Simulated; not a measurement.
**O: from a first cell to all-electron results**

What cell, bands and charges does O2 molecule in a box have, and do the methods agree? The runs shown use PAW, LAPW and crystal datasets. Its runs: relaxed (PAW); the reference run (LAPW, PAW and crystal datasets).

Method: DFT r²SCAN, with the methods named in each step.

**1. The structure to begin with**

The structure is orthorhombic, space group Pmmm (No. 47). Conventional cell: a = 9.000 Å, b = 9.200 Å, c = 10.200 Å, α = 90.00°, β = 90.00°, γ = 90.00°. O (site symmetry mm2) has 1 O at 1.22 Å as nearest neighbours.

Coordinates:

```
CELL_PARAMETERS angstrom
9.00000 0.00000 0.00000
0.00000 9.20000 0.00000
0.00000 0.00000 10.20000
ATOMIC_POSITIONS crystal
O 0.50000 0.50000 0.44020
O 0.50000 0.50000 0.55980
```

Atoms are numbered in the order of the input: O1, O2.

**2. Relaxed, PAW**

Contents of input.yaml:

```yaml
crystal:
  lattice:
    - [9.0, 0.0, 0.0]
    - [0.0, 9.2, 0.0]
    - [0.0, 0.0, 10.2]
  atoms:
    - { symbol: O, position: [0.5, 0.5, 0.44019608], spin: 1.0 }
    - { symbol: O, position: [0.5, 0.5, 0.55980392], spin: 1.0 }
magnetization:
  spin_polarized: true
kpoints:
  mp_grid: { grid: [1, 1, 1] }
scf:
  occupations: { method: fermi_dirac, width: 0.01 }
hamiltonian:
  xc: r2scan
  pseudopotentials: { kind: paw }
output:
  forces: true
  stress: true
  write_density: true
  write_potential: true
  elf: true
  volumetric_format: npy
relax:
  f_tol: 0.003
  max_steps: 80
```

Run with:

```bash
dft run input.yaml --threads 4 --pin off --max-ram 10240MiB --backend cpu --events-out ev --progress --plain --runs-dir out
```

What it wrote, cut to the lines that bear on the results:

```text
Warning: output.stress: scf.convergence.dr2_threshold = 9e-9 eV (the default of a walk held to its f_tol) is looser than the 2e-10 eV advised for a printed stress (1e-10 eV for each atom of the cell: 2). What an SCF threshold leaves in a stress goes as its square root, and in the free [...]
Pseudopotentials: kind: paw
Pseudopotential: O, paw, valence charge 6, recommended cutoff 500 eV (meta_gga)
Functional definition: r2SCAN
[...]
Crystal: 2 atoms, lattice volume = 844.560 Å³
Basis set: ecut = 500 eV, 21445 PW (Γ), exchange–correlation on 288×288×300 points (64 copies of the dense FFT grid, shifted against one another)
Bands: 11, of which v1, the nominal top of the filled ones, is band 6 counted from 1 (5 counted from 0)
Symmetry: 8 space group operations
Space group: Pmmm (ITA 47), of the structure as read, at distance tolerance 9.5e-5 Å
Magnetic group: BNS 47.249 (UNI 347), of the structure as read, at distance tolerance 9.5e-5 Å
k-points: 1
[...]
Starting moments: Σ|m| = 2 μB on 2 of 2 sites
[...]
SCF iter   1: F=—  HF=-1131.421338 eV  |F-HF|=—  |Δ(HF+E_count)|=         —  Δρ=1.33e-2 (↑1.33e-2 ↓7.01e-3)  dr2=5.39e-1  dr2_τ=6.60e-2  dr2_m=5.34e-1  M=2.000 μB ∫|m|=2.017 μB  β_m=1.00  ethr=3.10e-3  ⟨swp⟩=7.5  Hψ=158  notcnv=0
[...]
spin=Collinear: Resta preconditioning applied to the charge; magnetization (m = ρ↑ − ρ↓) channel mixes plain (no charge-response kernel on spin).
[...]
spin-set hold released at iteration 5 (site moments contracting): the magnetisation degrees of freedom join the quasi-Newton model from the next iteration; the mixer history was flushed
[...]
relax step   1: F+E_penalty+E_count = -1131.95837445 eV  Δ(F+E_penalty+E_count) = +0.000e0 eV  max|allowed force component| = 1.062e0 eV/Å  Δτ_max = 0.0000 Å  (11 SCF iters, dr2 threshold 2.25e-7 eV, accepted)
[...]
relax step   3: F+E_penalty+E_count = -1131.96618954 eV  Δ(F+E_penalty+E_count) = -5.538e-4 eV  max|allowed force component| = 2.396e-2 eV/Å  Δτ_max = 0.0020 Å  (4 SCF iters, dr2 threshold 5.42e-6 eV, accepted)
[...]
relax step   4: F+E_penalty+E_count = -1131.96619287 eV  Δ(F+E_penalty+E_count) = -3.323e-6 eV  max|allowed force component| = 2.590e-3 eV/Å  Δτ_max = 0.0002 Å  (5 SCF iters, accepted)
NSCF: frozen V_eff on 1 k-points
```

**3. The output, continued: relaxed, PAW files**

Output, continued:

```text
the band table was solved once a step of the walk had ended and its energy, with any forces and stress, was formed, with the checks that follow a solve (260 applications of the Hamiltonian). They found nothing against the state; the energy, forces and stress were not computed again (output.eigenvalues in the input reference)
iter 1 solved again at ethr=2.51e-11 eV; its pass at ethr=3.10e-3 eV (dr2=3.02e-9 eV) is discarded
SCF iter   1: F=—  HF=-1131.966193 eV  |F-HF|=—  |Δ(HF+E_count)|=         —  Δρ=6.72e-7 (↑5.02e-7 ↓6.72e-7)  dr2=3.03e-9  dr2_τ=1.40e-10  dr2_m=2.75e-10  M=2.000 μB ∫|m|=2.088 μB  β_m=1.20  ethr=2.51e-11  ⟨swp⟩=1.0  Hψ=116  notcnv=0
preconditioner: auto → Resta (q_TF=auto, 1.343 Å⁻¹)  ε∞=1.1  [insulator: Δε(μ)=3.411 eV  Ē_g=13.579 eV  σ=0.010 eV  W_gap=1.00  n_scr=28 (ndim 8)  ℏωp=4.0 eV  f_vac=0.924  D(μ)=0.00/eV (n_scr^D=0)  ε∞_Penn≈1.1  vacuum switching on, ρ_ref=1.3e-2 e/Å³]
spin=Collinear: Resta preconditioning applied to the charge; magnetization (m = ρ↑ − ρ↓) channel mixes plain (no charge-response kernel on spin).
SCF iter   2: F=-1131.966193 eV  HF=-1131.966193 eV  |F-HF|=3.53e-9  |Δ(HF+E_count)|=   1.49e-8  Δρ=3.80e-7 (↑3.80e-7 ↓3.80e-7)  dr2=1.28e-9  dr2_τ=4.42e-11  dr2_m=1.29e-11  M=2.000 μB ∫|m|=2.088 μB  ethr=2.51e-11  ⟨swp⟩=6.0  Hψ=84  notcnv=0
SCF 5 converged in 2 iterations: F = -1131.966193 eV  dr2 = 1.28e-9
NSCF: frozen V_eff on 1 k-points
the band table was solved once a step of the walk had ended and its energy, with any forces and stress, was formed, with the checks that follow a solve (233 applications of the Hamiltonian). They found nothing against the state; the energy, forces and stress were not computed again (output.eigenvalues in the input reference)
WARN: The output density's exchange-correlation potential varies sharply where the density is thin. Do not read a vacuum level from v_tot or v_xc, or from such a field of the output density. On a cell that repeats whose density bears no net charge and no dipole along the vacuum's axis use v_es (v_loc + v_h of the components); under efield.dipole_correction with no amplitude use v_es + v_field, which holds any external_charges[].barrier, or the levels of the report's work_function block, which leave it out; under a non-zero efield.amplitude the vacuum is tilted and has no level; on a cell that repeats and bears such a dipole with no correction it is tilted too, and efield.dipole_correction with no amplitude gives each side of its ramp a level where efield: is served; in a cell that repeats whose density bears a net charge (total_charge, or a fill off its count) it is curved and has none; of a slab under crystal.periodic whose density bears no net charge use v_es, which has a level on each side, short of where the two are joined; of another it falls or rises all the way out and has none; of a slab beside external_charges read slab_vacuum_level instead, which it has where they leave it neutral. The grid or the basis barely resolves most such structure, and the values can differ between equally converged runs; as a rule a tighter scf.convergence.dr2_threshold does not remove it. Where the density itself ripples (under the LDA too) a higher basis.ecutwfc lessens it. The files hold the spikes' plane waves up to the density's cutoff. Files: v_tot_of_output_density and the like, and their columns of v_z.tsv (output.write_potential); v_xc_of_output_density and the like, and their columns of v_comp_z.tsv (output.write_potential_components). Measured: with its Gaussian average of σ = 0.25 Å subtracted twice, the exchange-correlation potential is over 0.1 eV at 5143 of the grid points where the equally averaged density (valence and model cores) is under 1e-3 e/Å³, and 0.825 eV at the most among them, at an averaged density of 6.9e-8 e/Å³. The input density's (outcome.potential() and, of a run that writes arrays, v_tot and v_xc) is over 0.1 eV, so measured, at 5127 points of its own thin density, 0.775 eV at the most. See output.write_potential in the manual, Limitations
SCF converged after 2 iterations
Stability not checked: this state was not tested for a lower state beside it, because the mixer in use, unlike msr1, does not test its closes by its own steps (another_mixer; see scf.mixing.algorithm and scf.lower_state_search)
Magnetization: 2.0000 μB (7.0000 up, 5.0000 down)
Absolute magnetization: 2.0893 μB (∫|ρ↑−ρ↓|, with the PAW one-centre terms)
Spin contamination: 0.0103 ħ² per cell (⟨S²⟩ above its minimum at these occupations)
Per-site moments (μB) at R_I (Å): [(0.5737403859712075, 0.4972849823970536), (0.5737403859712072, 0.4972849823970536)]
Free energy (F): -1131.966193 eV
Harris-Foulkes:  -1131.966193 eV  (|F-HF|=3.53e-9)
Internal energy: -1131.966193 eV  (E = F + TS)
E sigma→0 (E₀):  -1131.966193 eV
Fermi energy:    -5.489706 eV
--- Per-component energies (eV) ---
  E_band       = -200.684762
  E_kinetic    = 343.070410
  E_local      = -2089.100093  (includes V_loc(G=0)·N_el)
  E_nonlocal   = 97.298158
  E_hartree    = 855.910023
  E_xc         = -141.535732
  E_vxc        = -206.641289  (∫ρ·V_xc dr)
  E_paw        = -319.053580  (= ΣΔE_a)
  E_vpaw       = -72.776538  (= ΣTr[D̂ρ^β])
  E_aug_tail   = 0.001951  (compensation charges beyond the density's cutoff)
  E_vtau       = 15.642794  (kinetic-family band-sum trace: ∫τ·v_τ [+ j·A + Jᵃ·Aᵃ] dr)
  E_ewald      = 121.506550
  E_core_change = -0.063882  (= ΣΔE_core)
  E_smearing   = -0.000000  (= −TS)
  E_closure    = -0.000000  (closes the sum)
  Σ components = -1131.966193   (vs F -1131.966193, Δ=0.00e0)
--- Forces (eV/Å), atoms counted from 1 ---
  atom   1  O      0.00000000     0.00000000     0.00258208
  atom   2  O      0.00000000     0.00000000    -0.00258208
  max |Σ_I F_I| component: 4.34e-19 eV/Å
--- Stress (GPa, compression-positive) ---
        0.000000       0.000000       0.000000
        0.000000       0.000152       0.000000
        0.000000       0.000000      -0.000525
  P = ⅓ Tr σ = -0.0001 GPa (-0.001 kbar)
--- Band table (eV) ---
  k-point 0 ↑: bands = ["-34.2851", "-21.7344", "-14.0943", "-14.0943", "-13.8804", "-7.1951", "-7.1951", "0.0848", "1.3828", "1.5216", "1.7882"]
  k-point 0 ↓: bands = ["-32.9148", "-19.3118", "-12.7411", "-11.6192", "-11.6192", "-3.7843", "-3.7843", "0.1460", "1.5319", "1.5550", "1.8623"]
--- The result so far, ahead of a search for a lower minimum behind the relaxation; the run's own can be another ---
--- Relaxed structure (4 steps of the walk, 4 accepted, 0 SCFs on fresh bases) ---
  F+E_penalty+E_count = -1131.96619287 eV   max|allowed force component| = 2.590e-3 eV/Å
  atoms:
    - { symbol: O, position: [0.5, 0.49999999999999994, 0.44090493376149087] }
    - { symbol: O, position: [0.5, 0.49999999999999994, 0.559095066238509] }
--- Search for a lower minimum behind the relaxation: the rows below count on from the relaxation's ---
SCF iter   1: F=-1131.760872 eV  HF=-1131.432081 eV  |F-HF|=3.29e-1  |Δ(HF+E_count)|=         —  Δρ=1.33e-2 (↑1.33e-2 ↓7.11e-3)  dr2=5.57e-1  dr2_τ=7.00e-2  dr2_m=5.40e-1  M=2.000 μB ∫|m|=2.017 μB  β_m=1.00  ethr=3.10e-3  ⟨swp⟩=7.5  Hψ=152  notcnv=0
preconditioner: auto → Resta (q_TF=auto, 1.343 Å⁻¹)  ε∞=1.1  [insulator: Δε(μ)=2.031 eV  Ē_g=12.068 eV  σ=0.010 eV  W_gap=1.00  n_scr=28 (ndim 8)  ℏωp=3.6 eV  f_vac=0.915  D(μ)=0.00/eV (n_scr^D=0)  ε∞_Penn≈1.1  vacuum switching on, ρ_ref=1.1e-2 e/Å³]
spin=Collinear: Resta preconditioning applied to the charge; magnetization (m = ρ↑ − ρ↓) channel mixes plain (no charge-response kernel on spin).
SCF iter   2: F=-1131.922269 eV  HF=-1131.777815 eV  |F-HF|=1.44e-1  |Δ(HF+E_count)|=   3.46e-1  Δρ=5.15e-3 (↑5.15e-3 ↓3.56e-3)  dr2=1.83e-1  dr2_τ=4.15e-3  dr2_m=2.50e-2  M=2.000 μB ∫|m|=2.065 μB  β_m=1.00  ethr=3.10e-3  ⟨swp⟩=2.0  Hψ=59  notcnv=0  defer=1  κ⁻¹=1.0e0(r=1)
SCF iter   3: F=-1131.959052 eV  HF=-1131.819814 eV  |F-HF|=1.39e-1  |Δ(HF+E_count)|=   4.20e-2  Δρ=1.12e-3 (↑1.12e-3 ↓1.03e-3)  dr2=5.54e-3  dr2_τ=5.19e-4  dr2_m=1.54e-3  M=2.000 μB ∫|m|=2.079 μB  β_m=1.00  ethr=1.52e-3  ⟨swp⟩=3.0  Hψ=45  notcnv=0  defer=1  κ⁻¹=4.3e-3(r=2)
SCF iter   4: F=-1131.962357 eV  HF=-1131.885846 eV  |F-HF|=7.65e-2  |Δ(HF+E_count)|=   6.60e-2  Δρ=4.04e-4 (↑4.04e-4 ↓3.85e-4)  dr2=1.05e-3  dr2_τ=4.15e-5  dr2_m=1.58e-4  M=2.000 μB ∫|m|=2.083 μB  β_m=1.00  ethr=4.62e-5  ⟨swp⟩=4.5  Hψ=64  notcnv=0  defer=1  κ⁻¹=1.2e-3(r=3)
SCF iter   5: F=-1131.964189 eV  HF=-1131.923636 eV  |F-HF|=4.06e-2  |Δ(HF+E_count)|=   3.78e-2  Δρ=1.22e-4 (↑1.22e-4 ↓5.16e-5)  dr2=5.30e-5  dr2_τ=4.24e-6  dr2_m=3.56e-5  M=2.000 μB ∫|m|=2.085 μB  β_m=1.20  ethr=8.77e-6  ⟨swp⟩=4.0  Hψ=53  notcnv=0  defer=1
Mixer restart at iter 5: flushing history
spin-set hold released at iteration 5 (site moments contracting): the magnetisation degrees of freedom join the quasi-Newton model from the next iteration; the mixer history was flushed
SCF iter   6: F=-1131.965137 eV  HF=-1131.943627 eV  |F-HF|=2.15e-2  |Δ(HF+E_count)|=   2.00e-2  Δρ=7.32e-5 (↑7.32e-5 ↓3.69e-5)  dr2=2.83e-5  dr2_τ=2.23e-6  dr2_m=6.54e-6  M=2.000 μB ∫|m|=2.086 μB  β_m=1.20  ethr=4.42e-7  ⟨swp⟩=3.0  Hψ=47  notcnv=0  defer=1  κ⁻¹=1.0e0(r=1)
SCF iter   7: F=-1131.965997 eV  HF=-1131.962016 eV  |F-HF|=3.98e-3  |Δ(HF+E_count)|=   1.84e-2  Δρ=3.40e-5 (↑3.40e-5 ↓2.14e-5)  dr2=4.93e-6  dr2_τ=5.27e-7  dr2_m=8.89e-7  M=2.000 μB ∫|m|=2.087 μB  β_m=1.20  ethr=2.36e-7  ⟨swp⟩=4.0  Hψ=65  notcnv=0  defer=1  κ⁻¹=1.3e-1(r=2)
SCF iter   8: F=-1131.966177 eV  HF=-1131.965839 eV  |F-HF|=3.38e-4  |Δ(HF+E_count)|=   3.82e-3  Δρ=1.45e-5 (↑1.45e-5 ↓1.34e-5)  dr2=1.08e-6  dr2_τ=1.41e-7  dr2_m=4.73e-8  M=2.000 μB ∫|m|=2.088 μB  β_m=1.20  ethr=4.11e-8  ⟨swp⟩=4.0  Hψ=66  notcnv=0  defer=1  κ⁻¹=1.8e-2(r=3)
SCF iter   9: F=-1131.966187 eV  HF=-1131.966058 eV  |F-HF|=1.29e-4  |Δ(HF+E_count)|=   2.19e-4  Δρ=9.64e-6 (↑9.64e-6 ↓7.12e-6)  dr2=3.30e-7  dr2_τ=4.89e-8  dr2_m=6.00e-8  M=2.000 μB ∫|m|=2.088 μB  β_m=1.20  ethr=9.01e-9  ⟨swp⟩=2.5  Hψ=52  notcnv=0  defer=1  κ⁻¹=5.8e-3(r=4)
SCF iter  10: F=-1131.966193 eV  HF=-1131.966191 eV  |F-HF|=1.53e-6  |Δ(HF+E_count)|=   1.34e-4  Δρ=1.72e-6 (↑1.61e-6 ↓1.72e-6)  dr2=3.04e-8  dr2_τ=2.00e-9  dr2_m=1.50e-9  M=2.000 μB ∫|m|=2.088 μB  β_m=1.20  ethr=8.33e-10  ⟨swp⟩=1.0  Hψ=93  notcnv=0  κ⁻¹=8.3e-4(r=5)
SCF iter  11: F=-1131.966193 eV  HF=-1131.966193 eV  |F-HF|=3.15e-8  |Δ(HF+E_count)|=   1.57e-6  Δρ=8.85e-7 (↑8.29e-7 ↓8.85e-7)  dr2=8.43e-9  dr2_τ=5.48e-10  dr2_m=3.29e-11  M=2.000 μB ∫|m|=2.088 μB  ethr=2.53e-10  ⟨swp⟩=3.0  Hψ=52  notcnv=0
SCF 1 converged in 11 iterations: F = -1131.966193 eV  dr2 = 8.43e-9
iteration 11: the least curvature of the free energy that was read at this close is 0.587 (0.713 in the run's own bands): not negative
SCF converged after 2 iterations
Stability not checked: this state was not tested for a lower state beside it, because the mixer in use, unlike msr1, does not test its closes by its own steps (another_mixer; see scf.mixing.algorithm and scf.lower_state_search)
Magnetization: 2.0000 μB (7.0000 up, 5.0000 down)
Absolute magnetization: 2.0893 μB (∫|ρ↑−ρ↓|, with the PAW one-centre terms)
Spin contamination: 0.0103 ħ² per cell (⟨S²⟩ above its minimum at these occupations)
Per-site moments (μB) at R_I (Å): [(0.5737403859712075, 0.4972849823970536), (0.5737403859712072, 0.4972849823970536)]
Free energy (F): -1131.966193 eV
Harris-Foulkes:  -1131.966193 eV  (|F-HF|=3.53e-9)
Internal energy: -1131.966193 eV  (E = F + TS)
E sigma→0 (E₀):  -1131.966193 eV
Fermi energy:    -5.489706 eV
--- Per-component energies (eV) ---
  E_band       = -200.684762
  E_kinetic    = 343.070410
  E_local      = -2089.100093  (includes V_loc(G=0)·N_el)
  E_nonlocal   = 97.298158
  E_hartree    = 855.910023
  E_xc         = -141.535732
  E_vxc        = -206.641289  (∫ρ·V_xc dr)
  E_paw        = -319.053580  (= ΣΔE_a)
  E_vpaw       = -72.776538  (= ΣTr[D̂ρ^β])
  E_aug_tail   = 0.001951  (compensation charges beyond the density's cutoff)
  E_vtau       = 15.642794  (kinetic-family band-sum trace: ∫τ·v_τ [+ j·A + Jᵃ·Aᵃ] dr)
  E_ewald      = 121.506550
  E_core_change = -0.063882  (= ΣΔE_core)
  E_smearing   = -0.000000  (= −TS)
  E_closure    = -0.000000  (closes the sum)
  Σ components = -1131.966193   (vs F -1131.966193, Δ=0.00e0)
--- Forces (eV/Å), atoms counted from 1 ---
  atom   1  O      0.00000000     0.00000000     0.00258208
  atom   2  O      0.00000000     0.00000000    -0.00258208
  max |Σ_I F_I| component: 4.34e-19 eV/Å
--- Stress (GPa, compression-positive) ---
        0.000000       0.000000       0.000000
        0.000000       0.000152       0.000000
        0.000000       0.000000      -0.000525
  P = ⅓ Tr σ = -0.0001 GPa (-0.001 kbar)
--- Band table (eV) ---
  k-point 0 ↑: bands = ["-34.2851", "-21.7344", "-14.0943", "-14.0943", "-13.8804", "-7.1951", "-7.1951", "0.0848", "1.3828", "1.5216", "1.7882"]
  k-point 0 ↓: bands = ["-32.9148", "-19.3118", "-12.7411", "-11.6192", "-11.6192", "-3.7843", "-3.7843", "0.1460", "1.5319", "1.5550", "1.8623"]
--- Relaxed structure (4 steps of the walk, 4 accepted, 0 SCFs on fresh bases) ---
  F+E_penalty+E_count = -1131.96619287 eV   max|allowed force component| = 2.590e-3 eV/Å
  atoms:
    - { symbol: O, position: [0.5, 0.49999999999999994, 0.44090493376149087] }
    - { symbol: O, position: [0.5, 0.49999999999999994, 0.559095066238509] }
```

It took 3.1 min on 4 threads of Arm Neoverse V1, shared host; peak memory 2.3 GiB.

The steps of the relaxation:

```tsv
step	energy from step 1 (eV/cell)	largest force component (eV/Å)
1	0.0000	1.0617
2	-0.0073	0.2944
3	-0.0078	0.0240
4	-0.0078	0.0026
4	-0.0078	0.0026
```

Step 1 is the start. Step 4 solves the same geometry again.

The largest move, 0.01 Å, is shared by several atoms, O1 among them.

This run gives: pressure 0.00 GPa; gap on the k mesh 3.41 eV; spin moments O1 0.57 μB.

(Part 1 of 2 ends here.)
